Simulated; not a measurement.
**CaZn2Sb2O2: a single point and what it writes**

The system is CaZn2Sb2O2, a structure type of another compound, with these elements put in. Wanted, at the geometry given: its forces and stress, its levels, and how its atoms share the electrons.

Program: an electronic-structure code. Level of theory: DFT, PBE, no spin polarisation, plane waves, PAW. These are calculated values, not measurements.

## 1. Geometry

Symmetry: P-3m1, No. 164, trigonal system. Conventional cell: a = 5.489 Å, b = 5.489 Å, c = 8.127 Å, α = 90.00°, β = 90.00°, γ = 120.00°. Zn (site symmetry 3m) is surrounded by 1 O at 2.03 Å. O (site symmetry 3m) is surrounded by 1 Sb at 1.63 Å and 1 Zn at 2.03 Å. Ca (site symmetry -3m) is surrounded by 6 Sb at 3.76 Å and 6 Zn at 4.00 Å. Around Sb (site symmetry 3m) lie 1 O at 1.63 Å.

Structure file:

```
Zn O Ca Sb
1.0
     2.74438    4.75340    0.00000
    -2.74438    4.75340    0.00000
     0.00000    0.00000    8.12718
Zn O Ca Sb
2 2 1 2
Direct
  0.66670 0.66660 0.70000
  0.33330 0.33340 0.30000
  0.66670 0.66660 0.45000
  0.33330 0.33340 0.55000
  0.00000 0.00000 0.00000
  0.66670 0.66660 0.25000
  0.33330 0.33340 0.75000
```

The run starts from a saved solution of this cell (checkpoint.read), perhaps found on another mesh.

## 2. The calculation

input.yaml reads:

```yaml
crystal:
  lattice:
    - [2.74438, 4.753404, 0.0]
    - [-2.74438, 4.753404, 0.0]
    - [0.0, 0.0, 8.12718]
  atoms:
    - { symbol: Zn, position: [0.6667, 0.6666, 0.7] }
    - { symbol: Zn, position: [0.3333, 0.3334, 0.3] }
    - { symbol: O, position: [0.6667, 0.6666, 0.45] }
    - { symbol: O, position: [0.3333, 0.3334, 0.55] }
    - { symbol: Ca, position: [0.0, 0.0, 0.0] }
    - { symbol: Sb, position: [0.6667, 0.6666, 0.25] }
    - { symbol: Sb, position: [0.3333, 0.3334, 0.75] }
  symmetry: { tolerance: 0.0003 }
kpoints:
  mp_grid: { grid: [7, 7, 4], shift: [0, 0, 0] }
  band_path:
    path:
      - [0.0, 0.0, 0.0]
      - [0.49999997, 0.50000001, 0.0]
      - [0.33333331, 0.66666671, 0.0]
      - [0.0, 0.0, 0.0]
      - [0.0, 0.0, 0.5]
      - [0.49999997, 0.50000001, 0.5]
      - [0.33333331, 0.66666671, 0.5]
      - [0.0, 0.0, 0.5]
      - [0.49999997, 0.50000001, 0.5]
      - [0.49999997, 0.50000001, 0.0]
      - [0.33333331, 0.66666671, 0.5]
    npoints: 6
magnetization:
  spin_polarized: false
scf:
  occupations: { method: fermi_dirac }
  lower_state_search: "off"
  max_iter: 200
hamiltonian:
  pseudopotentials: { kind: paw }
  xc: pbe
basis:
  ecutwfc: 420
  fft_grid_basis: typed
output:
  forces: true
  stress: true
  eigenvalues: true
  bader: true
  populations: true
  elf: true
  write_potential: true
  volumetric_format: npy
  dos:
    e_range: [-12, 8]
    de: 0.05
    projected: { site_lists: { Ca: [Ca], O: [O], Sb: [Sb], Zn: [Zn] } }
checkpoint:
  read: saved_state
```

Standard output, cut to the lines that bear on the results:

```text
Warning: the atoms were moved onto the symmetric positions of the space group found under crystal.symmetry.tolerance 3.0e-4 (fractional; no operation is sought that the atoms, as they stand in a round, miss by more than twice it, and no atom is moved by as much as it), and the run uses [...]
Warning: checkpoint.read: basis.xc_grid differs: saved 1, current 2 (points along each axis for each point of the dense box; where the key is left out runs that use forces, runs that use the stress, dielectric runs by a finite field, finite-displacement phonons, runs of [...]
Warning: RAYON_NUM_THREADS=1 ignored (pool sized by the plan → 1); use --threads N
[...]
Pseudopotentials: kind: paw
Pseudopotential: Zn, paw, valence charge 12, recommended cutoff 420 eV (normal), Zn.paw
Pseudopotential: O, paw, valence charge 6, recommended cutoff 420 eV (normal), O.paw
Pseudopotential: Ca, paw, valence charge 10, recommended cutoff 420 eV (normal), Ca.paw
Pseudopotential: Sb, paw, valence charge 15, recommended cutoff 420 eV (normal), Sb.paw
Functional definition: PBE
[...]
Crystal: 7 atoms, lattice volume = 212.041 Å³
Basis set: ecut = 420 eV, 4149 PW (Γ), exchange–correlation on 80×80×120 points (8 copies of the dense FFT grid, shifted against one another)
Bands: 46, of which v1, the nominal top of the filled ones, is band 38 counted from 1 (37 counted from 0)
Symmetry: 12 space group operations
Space group: P-3m1 (ITA 164), of the structure as read, at distance tolerance 1.8e-3 Å
k-points: 28 of 196
[...]
SCF iter   1: F=—  HF=-22552.628317 eV  |F-HF|=—  |Δ(HF+E_count)|=         —  Δρ=6.31e-4  dr2=1.07e-3  ethr=6.56e-6  ⟨swp⟩=2.1  Hψ=8911  notcnv=0
[...]
SCF iter   6: F=-22552.629698 eV  HF=-22552.629698 eV  |F-HF|=3.36e-8  |Δ(HF+E_count)|=   2.70e-8  Δρ=5.41e-6  dr2=9.61e-8  ethr=1.32e-10  ⟨swp⟩=9.1  Hψ=10255  notcnv=0
[...]
NSCF: frozen V_eff on 61 k-points
SCF converged after 6 iterations
Free energy (F): -22552.629698 eV
[...]
E sigma→0 (E₀):  -22552.580175 eV
Entropy (-TS):   -0.099047 eV (-14.150 meV/atom)
Fermi energy:    4.728800 eV
[...]
--- Forces (eV/Å), atoms counted from 1 ---
  atom   1  Zn    -0.00000000     0.00000000     0.05337180
  atom   2  Zn     0.00000000    -0.00000000    -0.05337180
  atom   3  O     -0.00000000     0.00000000    15.73433824
  atom   4  O      0.00000000    -0.00000000   -15.73433824
  atom   5  Ca     0.00000000    -0.00000000     0.00000000
  atom   6  Sb    -0.00000000     0.00000000   -14.79622689
  atom   7  Sb     0.00000000    -0.00000000    14.79622689
[...]
--- Stress (GPa, compression-positive) ---
       -4.432167      -0.000000      -0.000000
       -0.000000      -4.432167       0.000000
       -0.000000       0.000000      30.488641
  P = ⅓ Tr σ = 7.2081 GPa (72.081 kbar)
--- Band table (eV; the first three rows and the last of 28) ---
[...]
--- Löwdin populations: 7 sites ---
  site symbol       q [e]
     0     Zn     11.1525
     1     Zn     11.1525
     2      O      7.0299
     3      O      7.0299
     4     Ca      8.6658
     5     Sb     14.9507
     6     Sb     14.9507
  spilling = 0.014052 (of n_electrons = 76.000000)
--- Bader charges: 7 sites ---
  site symbol  charge [e]  shift [e]
     0     Zn      0.2647     0.0019
     1     Zn      0.2646     0.0019
     2      O     -1.2034     0.0132
     3      O     -1.2034     0.0132
     4     Ca      1.3715     0.0000
     5     Sb      0.2530     0.0113
     6     Sb      0.2530     0.0113
  estimated error of the sums over rays = 5.7e-4 e
```

Run time: 2 min. Hardware: 1 thread, shared host; peak memory 0.67 GiB.

## 3. Forces and stress

The largest forces, with each atom's nearest neighbour:

```
atom  force (eV/Å)  nearest  distance (Å)     direction
  O4        15.734      Sb7          1.63  away from it
  O3        15.734      Sb6          1.63  away from it
 Sb7        14.796       O4          1.63  away from it
 Sb6        14.796       O3          1.63  away from it
 Zn1         0.053       O3          2.03  away from it
 Zn2         0.053       O4          2.03  away from it
```

Principal stresses (compression positive): -4.43, -4.43, 30.49 GPa; their mean, the pressure, is 7.21 GPa.

## 4. The band path (bands.tsv)

Levels near the Fermi level at the path's corners (eV):

```csv
point,band 37,band 38,band 39,band 40,band 41,band 42
Γ,-0.20,-0.20,0.08,0.08,0.50,1.53
M,-0.66,-0.38,-0.02,0.77,1.57,2.00
K,-1.44,-1.02,1.72,1.72,1.80,1.80
Γ,-0.20,-0.20,0.08,0.08,0.50,1.53
A,-0.52,-0.52,0.47,0.47,1.33,1.56
L,-0.84,-0.20,-0.16,1.04,2.03,2.22
H,-1.76,-0.53,1.42,1.42,2.13,2.19
A,-0.52,-0.52,0.47,0.47,1.33,1.56
L,-0.84,-0.20,-0.16,1.04,2.03,2.22
M,-0.66,-0.38,-0.02,0.77,1.57,2.00
H,-1.76,-0.53,1.42,1.42,2.13,2.19
```

The same bands between the corners:

```
distance (1/Å)  band 39  band 40
          0.00     0.08     0.08
          0.22     0.00     0.35
          0.44     0.17     0.47
          0.66    -0.02     0.77
          0.79     0.63     0.97
          0.92     1.37     1.41
          1.04     1.72     1.72
          1.30     0.79     1.42
          1.55     0.06     0.64
          1.81     0.08     0.08
          1.93     0.22     0.22
          2.06     0.39     0.39
          2.19     0.47     0.47
          2.41     0.21     0.73
          2.63     0.04     0.95
          2.85    -0.16     1.04
          2.98     0.32     1.24
          3.11     1.01     1.49
          3.23     1.42     1.42
          3.49     1.01     1.17
          3.74     0.33     0.81
          4.00     0.47     0.47
          4.22     0.21     0.73
          4.44     0.04     0.95
          4.66    -0.16     1.04
          4.79    -0.12     0.96
          4.92    -0.05     0.83
          5.05    -0.02     0.77
          5.23     0.53     1.07
          5.41     1.06     1.51
          5.59     1.42     1.42
```

## 5. Total and projected density of states

States per cell by energy window, from dos.tsv and pdos.tsv (tetrahedra; eV from the Fermi level):

| from | to | total | O p | Sb p | Zn s | Zn d |
| --- | --- | --- | --- | --- | --- | --- |
| -7.0 | -6.0 | 20.00 | 0.32 | 0.26 | 0.05 | 18.78 |
| -6.0 | -5.0 | 3.42 | 1.34 | 0.77 | 0.66 | 0.22 |
| -5.0 | -4.0 | 6.98 | 4.24 | 1.73 | 0.04 | 0.43 |
| -4.0 | -3.0 | 1.60 | 1.08 | 0.36 | 0.01 | 0.08 |
| -3.0 | -2.0 | 2.26 | 0.77 | 0.39 | 0.71 | 0.02 |
| -2.0 | -1.0 | 2.35 | 0.60 | 0.66 | 0.54 | 0.02 |
| -1.0 | 0.0 | 3.26 | 0.72 | 1.88 | 0.09 | 0.01 |
| 0.0 | 1.0 | 2.88 | 0.20 | 1.13 | 0.60 | 0.01 |
| 1.0 | 2.0 | 4.33 | 0.19 | 0.81 | 0.42 | 0.01 |

The bands computed are complete only to about 2.5 eV above the Fermi level.

## 6. Charges

Gathered by element (positive charge: electrons given up):

```csv
element,atoms,Bader charge (e),Bader volume (Å³),Löwdin charge (e)
Zn,2,+0.26,28.4,+0.85
O,2,-1.20,17.7,-1.03
Ca,1,+1.37,22.5,+1.33
Sb,2,+0.25,43.9,+0.05
```

Löwdin charges rest on a small set of atomic orbitals that misses 1.4 % of the electrons, so they need not add up to the cell's charge and can differ from Bader's even in sign.

## 7. Maps of the fields

Maps in the plane spanned by b and c at height 0.333 along a (axes of the input's cell), one cell: b runs left to right (17 points from zero), c bottom to top (25 points), 90° apart. These are the smooth PAW fields, not the true ones near the nuclei.

Valence density. Ten steps from '0' (0.01 e/Å³) to '9' (30.40 e/Å³), finer at the low end (step k begins (100^(k/10) - 1)/99 of the way up):
```
00000000000000000
00000000000000000
00001111100000000
00012333110000000
00124675210000000
00125897310000000
00125886310000000
00013554210000000
00012343100000000
00013554200000000
00024675210000000
00014665200000000
00012443100000000
00001221000000000
00001221000000000
00013553100000000
00014996210000000
00024996210000000
00013553100000000
00001221100000000
00000000000000000
00000000000000000
00000000000000000
00000000000000000
00000000000000000
```

ELF. Ten even steps from '0' (0.00) to '9' (0.84):
```
01122333211000000
23466777653210001
45776666776432222
57754434577643334
67642001458654444
57541000357643334
45531000346433333
23322102233222222
01234555421011111
00279889841000000
00489539961000000
00489769961000000
00269999740000100
00023454210000100
00111111110000000
01121001211100110
22220000222222222
43220000223445555
54321001224567776
65432222244567777
54443333444567776
43344444433445554
22122222211222222
00000000000000000
00000000000000000
```

Atoms within 0.2 Å of the plane, in fractions of b and c: Zn at (0.33, 0.30), O at (0.33, 0.55), Sb at (0.33, 0.75).

Scans along the contacts give these minima of the density:

| contact | length (Å) | minimum at (fraction) | density (e/Å³) | ELF |
| --- | --- | --- | --- | --- |
| O3–Sb6 | 1.625 | deep in a PAW sphere | – | – |
| Zn1–O3 | 2.032 | deep in a PAW sphere | – | – |
| Ca5–Sb6 | 3.764 | 0.42 | 0.058 | 0.13 |
| Ca5–Zn1 | 3.998 | 0.42 | 0.039 | 0.10 |

```
fraction  O3–Sb6  Zn1–O3  Ca5–Sb6  Ca5–Zn1
     0.2    5.54     8.4     1.39     1.08
     0.3    3.59    1.85    0.171    0.113
     0.4    2.12   0.678   0.0591   0.0401
     0.5    1.64   0.493   0.0753   0.0446
     0.6    2.58    0.79     0.15   0.0703
     0.7    6.09    1.84    0.373    0.159
     0.8    12.6    4.22     1.38    0.692
```

(Smooth valence density in e/Å³ at fractions of each contact.)

## 8. Summary of results

| quantity | value |
| --- | --- |
| largest force | 15.734 eV/Å on O |
| pressure | 7.2 GPa |
| formation energy (elements from separate runs) | 0.18 eV/atom |
| character | metal |
| density of states, mean within 0.25 eV of the Fermi level | 2.5 per eV per cell |
| Bader charges | Zn +0.26, O -1.20, Ca +1.37, Sb +0.25 e |

Forces reach 15.7 eV/Å, so the geometry is far from rest and the levels are not those of the relaxed cell. Set against separate runs on the elements (Zn hcp, O2 molecule, Ca fcc, Sb A7 rhombohedral), it forms at 0.18 eV per atom, so at this geometry it is not bound against them. With forces up to 15.73 eV/Å (on O), a relaxation would move the atoms. The geometry is far from any minimum; its shortest contact is 1.63 Å. By Bader's partition Ca gives up most (+1.37 e) and O takes most (-1.20 e).

Caveats: atoms or cell far from equilibrium.
